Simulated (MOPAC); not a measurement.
# MNDOD run of SiICl3 (SMILES Cl[Si](Cl)(Cl)I)

Aim: a geometry optimisation of SiICl3. 

Program for the calculation: MOPAC 23.2.5.

7 further runs of the same task are left out: 7 set aside as unsound or not needed.

### Step 1. The molecule

SiICl3 has 5 atoms, charge 0, and is taken as a singlet. As SMILES, `Cl[Si](Cl)(Cl)I`. All atoms were displaced at random from a relaxed shape. The run starts from this shape.

Bond lengths: Cl1–Si2 2.017 Å, Si2–Cl3 2.006 Å, Si2–Cl4 2.054 Å, Si2–I5 2.409 Å. Angles: Cl1–Si2–Cl3 109.5°, Cl1–Si2–Cl4 107.9°, Cl1–Si2–I5 110.5°, Cl3–Si2–Cl4 108.4°, Cl3–Si2–I5 110.2°, Cl4–Si2–I5 110.2°.

### Step 2. A structure relaxation at MNDOD

The input, cl3isi.mop:

```
mndod singlet gnorm=0.01 cycles=300 disp mullik precise aux(precision=9) threads=1
Cl3ISi

Cl    -0.831700    -0.356343     1.822158
Si     0.003258    -0.068965     0.008969
Cl     1.757247    -1.037211    -0.082600
Cl    -1.255156    -0.872510    -1.401930
I      0.329666     2.280919    -0.406758
```

Run with:

```console
$ mopac cl3isi.mop
```

cl3isi.out:

```text
MOPAC v23.2.5
MNDOD CALCULATION RESULTS
[...]
 *  GNORM      - EXIT WHEN GRADIENT NORM DROPS BELOW 0.010
[...]
           Empirical Formula: Cl3 Si I  =     5 atoms
      MOLECULAR POINT GROUP   :   C3v
[...]
 CYCLE:     1 TIME:   0.008 TIME LEFT:  2.00D  GRAD.:    40.847 HEAT: -111.2849
[...]
 CYCLE:    18 TIME:   0.008 TIME LEFT:  2.00D  GRAD.:     0.009 HEAT: -112.4179
[...]
     SCF FIELD WAS ACHIEVED
[...]
                              SUM =       -112.41791 KCAL/MOL = FINAL HEAT OF FORMATION
          TOTAL ENERGY            =      -1115.78339 EV
          ELECTRONIC ENERGY       =      -2951.66042 EV
          CORE-CORE REPULSION     =       1835.87703 EV
          COSMO AREA              =        158.02 SQUARE ANGSTROMS
          COSMO VOLUME            =        159.29 CUBIC ANGSTROMS
          GRADIENT NORM           =          0.00928          =       0.00415 PER ATOM
          IONIZATION POTENTIAL    =         10.067347 EV
          HOMO LUMO ENERGIES (EV) =        -10.067 -1.824
          NO. OF FILLED LEVELS    =         16
          MOLECULAR WEIGHT        =        261.3490         POINT GROUP:  C3v
[...]
                             CARTESIAN COORDINATES
   1   Cl       -0.839729573    -0.344601664     1.856491772
   2   Si       -0.010768790    -0.098704521     0.003428439
   3   Cl        1.796614729    -1.051312868    -0.082251301
   4   Cl       -1.263768677    -0.854298134    -1.425053354
   5    I        0.324253133     2.286531347    -0.410261107
           Empirical Formula: Cl3 Si I  =     5 atoms
      MOLECULAR POINT GROUP   :   C3v
[...]
              NET ATOMIC CHARGES AND DIPOLE CONTRIBUTIONS
  ATOM NO.   TYPE          CHARGE      No. of ELECS.   s-Pop       p-Pop       d-Pop
    1         Cl          -0.054280        7.0543     1.94672     5.08246     0.02509
    2         Si           0.306100        3.6939     1.07539     2.05345     0.56506
    3         Cl          -0.054267        7.0543     1.94672     5.08245     0.02509
    4         Cl          -0.054285        7.0543     1.94672     5.08247     0.02509
    5          I          -0.143268        7.1433     1.91063     5.21437     0.01827
 DIPOLE           X         Y         Z       TOTAL
 POINT-CHG.    -0.159    -1.132     0.196     1.160
 HYBRID        -0.046    -0.326     0.057     0.334
 SUM           -0.205    -1.458     0.253     1.494
[...]
 * JOB ENDED NORMALLY *
[...]
```

It took 0.18 s on 1 thread of Arm Neoverse V1, shared host.

Step by step:

| step | energy from the first frame kept (eV) | largest force (eV/Å) |
| --- | --- | --- |
| 0 | 0.0000 | 1.1491 |
| 1 | -0.0292 | 0.8954 |
| 2 | -0.0335 | 0.7048 |
| 3 | -0.0467 | 0.1422 |
| 4 | -0.0474 | 0.1609 |
| 5 | -0.0483 | 0.0692 |
| 6 | -0.0489 | 0.0450 |
| 7 | -0.0490 | 0.0343 |
| 8 | -0.0491 | 0.0153 |
| 9 | -0.0491 | 0.0085 |
| 10 | -0.0491 | 0.0071 |
| 11 | -0.0491 | 0.0034 |
| 12 | -0.0491 | 0.0016 |
| 13 | -0.0491 | 0.0019 |
| 14 | -0.0491 | 0.0014 |
| 15 | -0.0491 | 0.0004 |
| 16 | -0.0491 | 0.0003 |
| 17 | -0.0491 | 0.0003 |

After the run. Bond lengths: Cl1–Si2 2.045 Å, Si2–Cl3 2.045 Å, Si2–Cl4 2.045 Å, Si2–I5 2.444 Å. Angles: Cl1–Si2–Cl3 109.9°, Cl1–Si2–Cl4 109.9°, Cl1–Si2–I5 109.0°, Cl3–Si2–Cl4 109.9°, Cl3–Si2–I5 109.1°, Cl4–Si2–I5 109.0°.

### Step 3. Outcome

Level: MNDOD.

```
               quantity            value
total energy at the end     -41.00428 Eh
          dipole moment           1.49 D
            HOMO energy        -10.07 eV
            LUMO energy         -1.82 eV
          HOMO–LUMO gap          8.24 eV
      heat of formation  -112.4 kcal/mol
```

**Reading.** At the final geometry: Bond lengths: Cl1–Si2 2.045 Å, Si2–Cl3 2.045 Å, Si2–Cl4 2.045 Å, Si2–I5 2.444 Å. Angles: Cl1–Si2–Cl3 109.9°, Cl1–Si2–Cl4 109.9°, Cl1–Si2–I5 109.0°, Cl3–Si2–Cl4 109.9°, Cl3–Si2–I5 109.1°, Cl4–Si2–I5 109.0°. The optimisation took 17 steps and changed the energy by -0.049 eV.
